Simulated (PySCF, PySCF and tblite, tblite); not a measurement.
**C6H6O2: conformers and averaged spectra**

Aim: find the conformers of C6H6O2 (`CC(=O)c1ccoc1`), weigh them, and average their properties.

Programs: PySCF 2.14.0 with density-fitted response routines of our own, and tblite 0.8.0. All values are computed, except where a source is named. Atoms count from 0 throughout.

## Step 1: The starting structure

14 atoms, charge 0, multiplicity 1; geometry from: MMFF94s geometry.

Bonds of the start (Å): C0–C1 1.49, C0–H10 1.09, C0–H8 1.09, C0–H9 1.11, C1–C3 1.46, C1–O2 1.24, C3–C4 1.41, C3–C7 1.39, C4–C5 1.37, C4–H11 1.09, C5–H12 1.08, C5–O6 1.35, C7–H13 1.08, O6–C7 1.35.

## Step 2: GFN2-xTB relaxation, conformer 1

What the job is given:

```
{"job": {"xc": "GFN2-xTB", "basis": "xTB", "kind": "relax"}, "charge": 0, "multiplicity": 1}
C     -2.153100     0.125000    -0.379900
C     -1.144000    -0.487300     0.530200
O     -1.482700    -1.221800     1.471400
C      0.265300    -0.195900     0.284500
C      0.878200     0.598000    -0.704300
C      2.230700     0.531900    -0.495100
O      2.503900    -0.253100     0.574300
C      1.316100    -0.693800     1.053300
H     -2.095300     1.214900    -0.324800
H     -3.169400    -0.179900    -0.065100
H     -1.999500    -0.213200    -1.406900
H      0.394600     1.157400    -1.499200
H      3.093100     0.965800    -0.971400
H      1.361500    -1.348500     1.910900
```

On the command line:

```
OMP_NUM_THREADS=1 python ens_run.py task.json out
```

This one command runs the whole study; its stages follow in the order run.

Output:

```text
step      E/eV     max force
  0    -653.35544    2.239
  1    -653.40073    2.375
  2    -653.43617    0.389
  3    -653.43952    0.175
  4    -653.44208    0.134
  5    -653.44523    0.189
  6    -653.44636    0.112
  7    -653.44779    0.108
  8    -653.44902    0.123
  9    -653.44986    0.098
 10    -653.45034    0.056
 11    -653.45080    0.065
 12    -653.45138    0.103
 13    -653.45190    0.099
 14    -653.45226    0.057
 15    -653.45257    0.076
 16    -653.45292    0.091
 17    -653.45330    0.071
 18    -653.45363    0.050
 19    -653.45388    0.046
 20    -653.45407    0.060
 21    -653.45425    0.050
 22    -653.45445    0.032
 23    -653.45445    0.032
 24    -653.45454    0.029
 25    -653.45470    0.050
 26    -653.45476    0.031
 27    -653.45484    0.048
 28    -653.45493    0.038
 29    -653.45499    0.022
 30    -653.45504    0.018
 31    -653.45507    0.030
 32    -653.45510    0.025
 33    -653.45512    0.013
 34    -653.45515    0.014
 35    -653.45516    0.014
 36    -653.45518    0.015
 37    -653.45520    0.012
 38    -653.45522    0.013
 39    -653.45523    0.011
 40    -653.45525    0.010
 41    -653.45526    0.009
 42    -653.45527    0.010
 43    -653.45528    0.009
 44    -653.45529    0.009
 45    -653.45530    0.011
 46    -653.45531    0.008
 47    -653.45532    0.004
```

Gain 0.100 eV; displacement 0.05 Å root mean square.

**GFN2-xTB relaxation, conformer 2**

What the job is given:

```
{"job": {"xc": "GFN2-xTB", "basis": "xTB", "kind": "relax"}, "charge": 0, "multiplicity": 1}
C     -2.237100    -0.093500     0.034400
C     -1.056400     0.780100    -0.289400
O     -1.194800     1.950700    -0.594600
C      0.277900     0.196600    -0.207600
C      1.526800     0.825000    -0.446400
C      2.497400    -0.121300    -0.253500
O      1.943000    -1.298900     0.108700
C      0.604300    -1.105000     0.146600
H     -2.287200    -0.935600    -0.659700
H     -3.166200     0.496600    -0.067100
H     -2.188200    -0.454200     1.063500
H      1.680300     1.852500    -0.748000
H      3.576400    -0.112800    -0.309500
H      0.023200    -1.980700     0.417500
```

Output:

```text
step      E/eV     max force
  0    -653.35882    1.413
  1    -653.40068    0.837
  2    -653.40720    0.480
  3    -653.41123    0.127
  4    -653.41433    0.162
  5    -653.41677    0.191
  6    -653.41816    0.103
  7    -653.41958    0.108
  8    -653.42096    0.133
  9    -653.42175    0.086
 10    -653.42212    0.053
 11    -653.42240    0.047
 12    -653.42274    0.084
 13    -653.42299    0.067
 14    -653.42312    0.028
 15    -653.42312    0.028
 16    -653.42317    0.028
 17    -653.42329    0.036
 18    -653.42332    0.020
 19    -653.42335    0.023
 20    -653.42339    0.017
 21    -653.42341    0.016
 22    -653.42344    0.015
 23    -653.42346    0.017
 24    -653.42349    0.018
 25    -653.42352    0.016
 26    -653.42354    0.013
 27    -653.42356    0.014
 28    -653.42358    0.014
 29    -653.42361    0.014
 30    -653.42363    0.013
 31    -653.42365    0.007
 32    -653.42365    0.005
 33    -653.42365    0.004
 34    -653.42366    0.005
 35    -653.42366    0.007
 36    -653.42366    0.006
 37    -653.42367    0.005
 38    -653.42367    0.004
```

The energy fell by 0.065 eV, and the atoms moved 0.03 Å (root mean square).

## Step 3: DFT optimisation, start 1: PBE0-D3(BJ)/def2-SVP

What the job is given:

```
{"job": {"kind": "geom", "xc": "PBE0", "basis": "def2-SVP", "d3": "d3bj", "grid": 1, "maxiter": 40}, "charge": 0, "multiplicity": 1}
C     -2.123816     0.131110    -0.381124
C     -1.148040    -0.516436     0.569523
O     -1.497737    -1.231877     1.481101
C      0.267199    -0.219972     0.314954
C      0.858075     0.930245    -0.289562
C      2.196267     0.706303    -0.285129
O      2.479412    -0.486754     0.272115
C      1.323277    -1.040015     0.630783
H     -2.016268     1.212802    -0.337535
H     -3.139403    -0.145212    -0.110970
H     -1.915845    -0.194085    -1.398265
H      0.355969     1.794981    -0.670042
H      3.022492     1.293123    -0.634435
H      1.340168    -2.004756     1.097688
```

Output:

```text
step      E/eV     max force
  0    -10393.85871   0.6821
  1    -10393.92042   0.4490
  2    -10393.94478   0.8641
  3    -10393.93458   0.7782
  4    -10393.95308   0.2602
  5    -10393.96213   0.1692
  6    -10393.96555   0.2892
  7    -10393.96856   0.0667
  8    -10393.96960   0.0522
  9    -10393.96960   0.1582
 10    -10393.97011   0.1571
 11    -10393.97021   0.0831
 12    -10393.97054   0.0454
 13    -10393.97062   0.0558
 14    -10393.97078   0.0500
 15    -10393.97084   0.0084
```

It took 1.9 min on 1 thread of AMD EPYC 7B13, shared host; peak memory 0.6 GiB.

Gain 0.112 eV; displacement 0.29 Å root mean square.

## Step 4: DFT optimisation, start 2: PBE0-D3(BJ)/def2-SVP

What the job is given:

```
{"job": {"kind": "geom", "xc": "PBE0", "basis": "def2-SVP", "d3": "d3bj", "grid": 1, "maxiter": 40}, "charge": 0, "multiplicity": 1}
C     -2.221499    -0.087096     0.031653
C     -1.048986     0.808822    -0.289885
O     -1.182340     1.968704    -0.604738
C      0.272527     0.174743    -0.194333
C      1.495632     0.845603     0.112234
C      2.458852    -0.108118     0.096215
O      1.929985    -1.313199    -0.195159
C      0.619027    -1.142243    -0.369077
H     -2.235702    -0.935276    -0.648751
H     -3.146840     0.473974    -0.067429
H     -2.131152    -0.463216     1.047990
H      1.601265     1.891368     0.310117
H      3.515978    -0.066621     0.267477
H      0.039818    -2.012004    -0.610143
```

Output:

```text
step      E/eV     max force
  0    -10393.86593   0.6882
  1    -10393.92986   0.4523
  2    -10393.95396   0.8742
  3    -10393.95317   0.5345
  4    -10393.96545   0.3764
  5    -10393.96671   0.9803
  6    -10393.97297   0.1503
  7    -10393.97599   0.1592
  8    -10393.97745   0.2042
  9    -10393.97901   0.1194
 10    -10393.97960   0.0601
 11    -10393.97985   0.0301
 12    -10393.97988   0.0886
 13    -10393.98003   0.0500
 14    -10393.98015   0.0169
```

Run time: 1.7 min. Hardware: 1 thread of AMD EPYC 7B13, shared host; peak memory 0.59 GiB.

Relaxing gained 0.114 eV and moved the atoms by 0.30 Å on average (rms).

## Step 5: Shieldings, conformer 1: wB97X-D/pcSseg-1 in chloroform

What the job is given:

```
{"job": {"xc": "wB97X-D", "basis": "pcSseg-1", "solvent": "chloroform", "kind": "nmr", "pop": true}, "charge": 0, "multiplicity": 1}
C     -2.163928     0.220589    -0.277958
C     -1.139679    -0.641132     0.415190
O     -1.452267    -1.601160     1.086124
C      0.280011    -0.266254     0.242021
C      0.875025     0.818032    -0.490418
C      2.217534     0.692676    -0.313628
O      2.491427    -0.379584     0.466553
C      1.329345    -0.951118     0.797943
H     -2.086661     1.263803     0.067825
H     -3.168534    -0.165495    -0.066670
H     -1.988821     0.225291    -1.365563
H      0.368773     1.586980    -1.069396
H      3.075017     1.262145    -0.661800
H      1.364509    -1.835317     1.428880
```

Output:

```text
coarse grid: 12408 points
cycle   1  E = -382.2707828244  dE =  1.805e+00  |g| = 9.130e-01  |ddm| = 3.526e+00
cycle   2  E = -382.1401241459  dE =  1.307e-01  |g| = 1.306e+00  |ddm| = 2.180e+00
cycle   3  E = -382.4363540085  dE = -2.962e-01  |g| = 9.265e-02  |ddm| = 1.408e+00
cycle   4  E = -382.4379477363  dE = -1.594e-03  |g| = 5.278e-02  |ddm| = 1.055e-01
cycle   5  E = -382.4386037377  dE = -6.560e-04  |g| = 1.063e-02  |ddm| = 5.394e-02
cycle   6  E = -382.4386419696  dE = -3.823e-05  |g| = 3.571e-03  |ddm| = 1.853e-02
cycle   7  E = -382.4386477102  dE = -5.741e-06  |g| = 1.641e-03  |ddm| = 7.857e-03
final grid: 121896 points
cycle   8  E = -382.5072176241  dE = -1.877e-04  |g| = 4.165e-03  |ddm| = 4.790e-02
cycle   9  E = -382.5072214586  dE = -3.835e-06  |g| = 2.408e-03  |ddm| = 8.596e-03
cycle  10  E = -382.5072226506  dE = -1.192e-06  |g| = 8.795e-04  |ddm| = 2.115e-03
cycle  11  E = -382.5072228166  dE = -1.659e-07  |g| = 4.040e-04  |ddm| = 1.729e-03
cycle  12  E = -382.5072228554  dE = -3.884e-08  |g| = 1.053e-04  |ddm| = 3.557e-04
cycle  13  E = -382.5072228607  dE = -5.326e-09  |g| = 4.291e-05  |ddm| = 2.969e-04
cycle  14  E = -382.5072228616  dE = -8.669e-10  |g| = 2.072e-05  |ddm| = 8.718e-05
converged SCF energy = -382.5072228616

GIAO shielding tensors (ppm)
atom      isotropic    diamagn.    paramagn.     s11        s22        s33       span
  0 C      153.230     252.906     -99.676    135.631    135.887    188.173     52.541
  1 C      -15.815     243.174    -258.989   -103.669    -45.842    102.066    205.735
  2 O     -259.449     401.723    -661.172   -771.376   -348.506    341.535   1112.910
  3 C       52.628     263.153    -210.525    -22.065     46.966    132.983    155.048
  4 C       67.899     251.031    -183.132    -19.286     64.032    158.951    178.237
  5 C       34.893     255.044    -220.151    -42.913     44.663    102.930    145.843
  6 O       31.934     398.730    -366.796   -107.212    -64.650    267.664    374.875
  7 C       30.146     253.118    -222.973    -46.750     27.132    110.055    156.805
  8 H       28.584      29.784      -1.201     25.071     28.801     31.880      6.810
  9 H       29.249      27.860       1.390     25.640     27.789     34.319      8.680
 10 H       28.594      29.843      -1.249     25.109     28.782     31.891      6.782
 11 H       24.385      31.837      -7.452     22.182     24.300     26.674      4.492
 12 H       23.812      29.310      -5.498     20.725     25.085     25.627      4.901
 13 H       23.118      31.204      -8.086     19.630     24.272     25.451      5.820
```

It took 30 s on 1 thread of AMD EPYC 7B13, shared host; peak memory 0.99 GiB.

In short: HOMO -8.87 eV, LUMO 0.55 eV; dipole 3.93 D.

Orbitals, density, ELF and potential are computed afterwards from the orbital file.

Frontier orbitals at wB97X-D/pcSseg-1, with the share of their density that lies nearest to each atom:

```tsv
orbital	energy (eV)	lies on
HOMO	-8.87	C5, C7 about 28 % each; C3, C4 about 13 % each
LUMO	0.55	C1 30 %; O2 20 %; C7 20 %
```

ELF in a plane through or near 12 of the atoms.

Values, 10 rows by 14 columns:
```
0.00 0.00 0.00 0.00 0.00 0.00 0.00 0.00 0.00 0.00 0.00 0.00 0.00 0.00
0.00 0.00 0.00 0.00 0.00 0.01 0.00 0.00 0.00 0.00 0.00 0.00 0.00 0.00
0.00 0.00 0.00 0.00 0.38 1.00 0.79 0.11 0.74 0.60 0.16 0.00 0.00 0.00
0.00 0.00 0.01 0.18 0.06 0.96 0.61 0.09 0.67 0.88 0.53 0.00 0.00 0.00
0.00 0.00 0.27 0.91 0.51 0.48 0.77 0.85 0.85 0.50 0.63 0.98 0.12 0.00
0.00 0.00 0.01 0.20 0.46 0.49 0.90 0.49 0.38 0.31 0.95 0.99 0.33 0.00
0.00 0.00 0.97 1.00 0.79 0.74 0.60 0.58 0.08 0.61 0.24 0.08 0.00 0.00
0.00 0.00 0.33 0.91 0.16 0.09 0.99 0.97 0.00 0.03 0.02 0.00 0.00 0.00
0.00 0.00 0.00 0.00 0.00 0.00 0.09 0.03 0.00 0.00 0.00 0.00 0.00 0.00
0.00 0.00 0.00 0.00 0.00 0.00 0.00 0.00 0.00 0.00 0.00 0.00 0.00 0.00
```
The map spans 11.5 Å across and 9.9 Å up, centred on the molecule. Atoms in the plane (x, y in Å): C0 (2.2, -0.4), C1 (1.2, 0.8), O2 (1.5, 1.9), C3 (-0.3, 0.4), C4 (-0.9, -0.9), C5 (-2.2, -0.7), O6 (-2.5, 0.6), C7 (-1.3, 1.3), H9 (3.2, 0.1), H11 (-0.4, -1.9), H12 (-3.1, -1.4), H13 (-1.3, 2.3).

On the surface of density 0.002 e/bohr³ the electrostatic potential runs from -2.02 V near O2 to 1.54 V near H12.

## Step 6: Single-point energy, conformer 1: PBE0/def2-TZVP in chloroform

Changed since step 5:

```diff
@@ -1,2 +1,2 @@
-{"job": {"xc": "wB97X-D", "basis": "pcSseg-1", "solvent": "chloroform", "kind": "nmr", "pop": true}, "charge": 0, "multiplicity": 1}
+{"job": {"xc": "PBE0", "basis": "def2-TZVP", "solvent": "chloroform", "kind": "sp"}, "charge": 0, "multiplicity": 1}
 C     -2.163928     0.220589    -0.277958
```

Output:

```text
coarse grid: 12408 points
cycle   1  E = -382.2606732595  dE =  1.511e+00  |g| = 8.570e-01  |ddm| = 3.124e+00
cycle   2  E = -381.9185169309  dE =  3.422e-01  |g| = 1.594e+00  |ddm| = 5.838e+00
cycle   3  E = -382.3952751191  dE = -4.768e-01  |g| = 1.866e-01  |ddm| = 4.981e+00
cycle   4  E = -382.4018949297  dE = -6.620e-03  |g| = 7.612e-02  |ddm| = 1.665e-01
cycle   5  E = -382.4030723320  dE = -1.177e-03  |g| = 2.155e-02  |ddm| = 6.659e-02
cycle   6  E = -382.4031757172  dE = -1.034e-04  |g| = 5.706e-03  |ddm| = 1.642e-02
cycle   7  E = -382.4031818244  dE = -6.107e-06  |g| = 2.606e-03  |ddm| = 4.855e-03
final grid: 121896 points
cycle   8  E = -382.3895612212  dE = -4.770e-05  |g| = 1.264e-02  |ddm| = 8.174e-02
cycle   9  E = -382.3894943626  dE =  6.686e-05  |g| = 2.292e-02  |ddm| = 3.854e-02
cycle  10  E = -382.3895902326  dE = -9.587e-05  |g| = 2.196e-03  |ddm| = 2.890e-02
cycle  11  E = -382.3895911714  dE = -9.388e-07  |g| = 3.965e-04  |ddm| = 2.293e-03
cycle  12  E = -382.3895911997  dE = -2.822e-08  |g| = 1.765e-04  |ddm| = 5.196e-04
cycle  13  E = -382.3895912073  dE = -7.607e-09  |g| = 3.758e-05  |ddm| = 1.966e-04
cycle  14  E = -382.3895912075  dE = -2.606e-10  |g| = 1.831e-05  |ddm| = 3.520e-05
converged SCF energy = -382.3895912075
```

Run time: 19 s. Hardware: 1 thread of AMD EPYC 7B13, shared host; peak memory 1 GiB.

This run: HOMO -6.98 eV, LUMO -1.25 eV; dipole 3.94 D.

## Step 7: Shieldings, conformer 2: wB97X-D/pcSseg-1 in chloroform

What the job is given:

```
{"job": {"xc": "wB97X-D", "basis": "pcSseg-1", "solvent": "chloroform", "kind": "nmr", "pop": false}, "charge": 0, "multiplicity": 1}
C     -2.256782    -0.099691    -0.136007
C     -1.051890     0.807854    -0.085341
O     -1.158691     2.014036    -0.048580
C      0.281738     0.172572    -0.072624
C      1.533834     0.872874    -0.022354
C      2.495589    -0.085113    -0.023370
O      1.934380    -1.319272    -0.069346
C      0.605502    -1.159946    -0.099223
H     -2.210156    -0.766666    -1.011035
H     -3.166267     0.511111    -0.184944
H     -2.291517    -0.736127     0.762627
H      1.658271     1.952193     0.008895
H      3.581832    -0.058647     0.003602
H      0.010722    -2.069737    -0.136129
```

Output:

```text
coarse grid: 12408 points
cycle   1  E = -382.2707918910  dE =  1.804e+00  |g| = 9.125e-01  |ddm| = 3.539e+00
cycle   2  E = -382.1361746852  dE =  1.346e-01  |g| = 1.312e+00  |ddm| = 2.198e+00
cycle   3  E = -382.4369328437  dE = -3.008e-01  |g| = 8.943e-02  |ddm| = 1.429e+00
cycle   4  E = -382.4384323541  dE = -1.500e-03  |g| = 5.175e-02  |ddm| = 1.009e-01
cycle   5  E = -382.4390288819  dE = -5.965e-04  |g| = 1.144e-02  |ddm| = 5.094e-02
cycle   6  E = -382.4390685607  dE = -3.968e-05  |g| = 4.436e-03  |ddm| = 1.887e-02
cycle   7  E = -382.4390756611  dE = -7.100e-06  |g| = 1.807e-03  |ddm| = 8.416e-03
final grid: 121896 points
cycle   8  E = -382.5077867642  dE = -1.676e-04  |g| = 4.193e-03  |ddm| = 4.784e-02
cycle   9  E = -382.5077895151  dE = -2.751e-06  |g| = 3.329e-03  |ddm| = 9.080e-03
cycle  10  E = -382.5077917646  dE = -2.250e-06  |g| = 9.456e-04  |ddm| = 3.064e-03
cycle  11  E = -382.5077919515  dE = -1.869e-07  |g| = 4.285e-04  |ddm| = 1.382e-03
cycle  12  E = -382.5077919937  dE = -4.218e-08  |g| = 6.256e-05  |ddm| = 5.421e-04
cycle  13  E = -382.5077919965  dE = -2.828e-09  |g| = 5.173e-05  |ddm| = 1.881e-04
cycle  14  E = -382.5077919973  dE = -8.314e-10  |g| = 1.268e-05  |ddm| = 1.095e-04
converged SCF energy = -382.5077919973

GIAO shielding tensors (ppm)
atom      isotropic    diamagn.    paramagn.     s11        s22        s33       span
  0 C      154.412     253.126     -98.714    135.187    137.287    190.763     55.576
  1 C      -14.601     243.307    -257.907   -102.206    -45.695    104.099    206.305
  2 O     -277.724     402.348    -680.072   -821.507   -351.269    339.604   1161.111
  3 C       51.688     263.476    -211.789     -9.782     33.756    131.090    140.873
  4 C       68.430     250.233    -181.803    -24.048     65.957    163.380    187.428
  5 C       34.829     254.404    -219.576    -44.068     44.524    104.031    148.099
  6 O       30.546     398.897    -368.351   -106.506    -51.870    250.015    356.521
  7 C       29.980     253.981    -224.001    -46.029     25.914    110.054    156.083
  8 H       28.586      29.850      -1.264     24.979     28.846     31.932      6.953
  9 H       29.216      27.855       1.362     25.557     27.796     34.296      8.740
 10 H       28.620      29.843      -1.223     25.175     28.552     32.134      6.959
 11 H       24.198      31.547      -7.349     21.465     25.068     26.060      4.594
 12 H       23.795      28.785      -4.990     20.622     25.168     25.595      4.973
 13 H       23.275      31.874      -8.599     20.172     23.628     26.026      5.854
```

It took 23 s on 1 thread of AMD EPYC 7B13, shared host; peak memory 1 GiB.

Key values: HOMO -8.93 eV, LUMO 0.51 eV; dipole 3.45 D.

## Step 8: Single-point energy, conformer 2: PBE0/def2-TZVP in chloroform

Changed since step 7:

```diff
@@ -1,2 +1,2 @@
-{"job": {"xc": "wB97X-D", "basis": "pcSseg-1", "solvent": "chloroform", "kind": "nmr", "pop": false}, "charge": 0, "multiplicity": 1}
+{"job": {"xc": "PBE0", "basis": "def2-TZVP", "solvent": "chloroform", "kind": "sp"}, "charge": 0, "multiplicity": 1}
 C     -2.256782    -0.099691    -0.136007
```

Output:

```text
coarse grid: 12408 points
cycle   1  E = -382.2617550284  dE =  1.509e+00  |g| = 8.576e-01  |ddm| = 3.152e+00
cycle   2  E = -381.9109753925  dE =  3.508e-01  |g| = 1.603e+00  |ddm| = 6.030e+00
cycle   3  E = -382.3974526332  dE = -4.865e-01  |g| = 1.860e-01  |ddm| = 5.181e+00
cycle   4  E = -382.4041144128  dE = -6.662e-03  |g| = 7.375e-02  |ddm| = 1.689e-01
cycle   5  E = -382.4051447192  dE = -1.030e-03  |g| = 2.044e-02  |ddm| = 6.526e-02
cycle   6  E = -382.4052294938  dE = -8.477e-05  |g| = 4.923e-03  |ddm| = 1.402e-02
cycle   7  E = -382.4052342108  dE = -4.717e-06  |g| = 1.134e-03  |ddm| = 5.835e-03
final grid: 121896 points
cycle   8  E = -382.3905620206  dE = -5.270e-05  |g| = 1.392e-02  |ddm| = 9.471e-02
cycle   9  E = -382.3904807287  dE =  8.129e-05  |g| = 2.529e-02  |ddm| = 3.649e-02
cycle  10  E = -382.3905963801  dE = -1.157e-04  |g| = 2.248e-03  |ddm| = 2.776e-02
cycle  11  E = -382.3905973528  dE = -9.728e-07  |g| = 4.454e-04  |ddm| = 2.443e-03
cycle  12  E = -382.3905973831  dE = -3.024e-08  |g| = 1.953e-04  |ddm| = 3.766e-04
cycle  13  E = -382.3905973903  dE = -7.267e-09  |g| = 4.324e-05  |ddm| = 1.413e-04
cycle  14  E = -382.3905973906  dE = -3.035e-10  |g| = 2.023e-05  |ddm| = 9.946e-05
converged SCF energy = -382.3905973906
```

It took 18 s on 1 thread of AMD EPYC 7B13, shared host; peak memory 1.1 GiB.

In short: HOMO -7.04 eV, LUMO -1.26 eV; dipole 3.50 D.

[end of part 1 of 2]
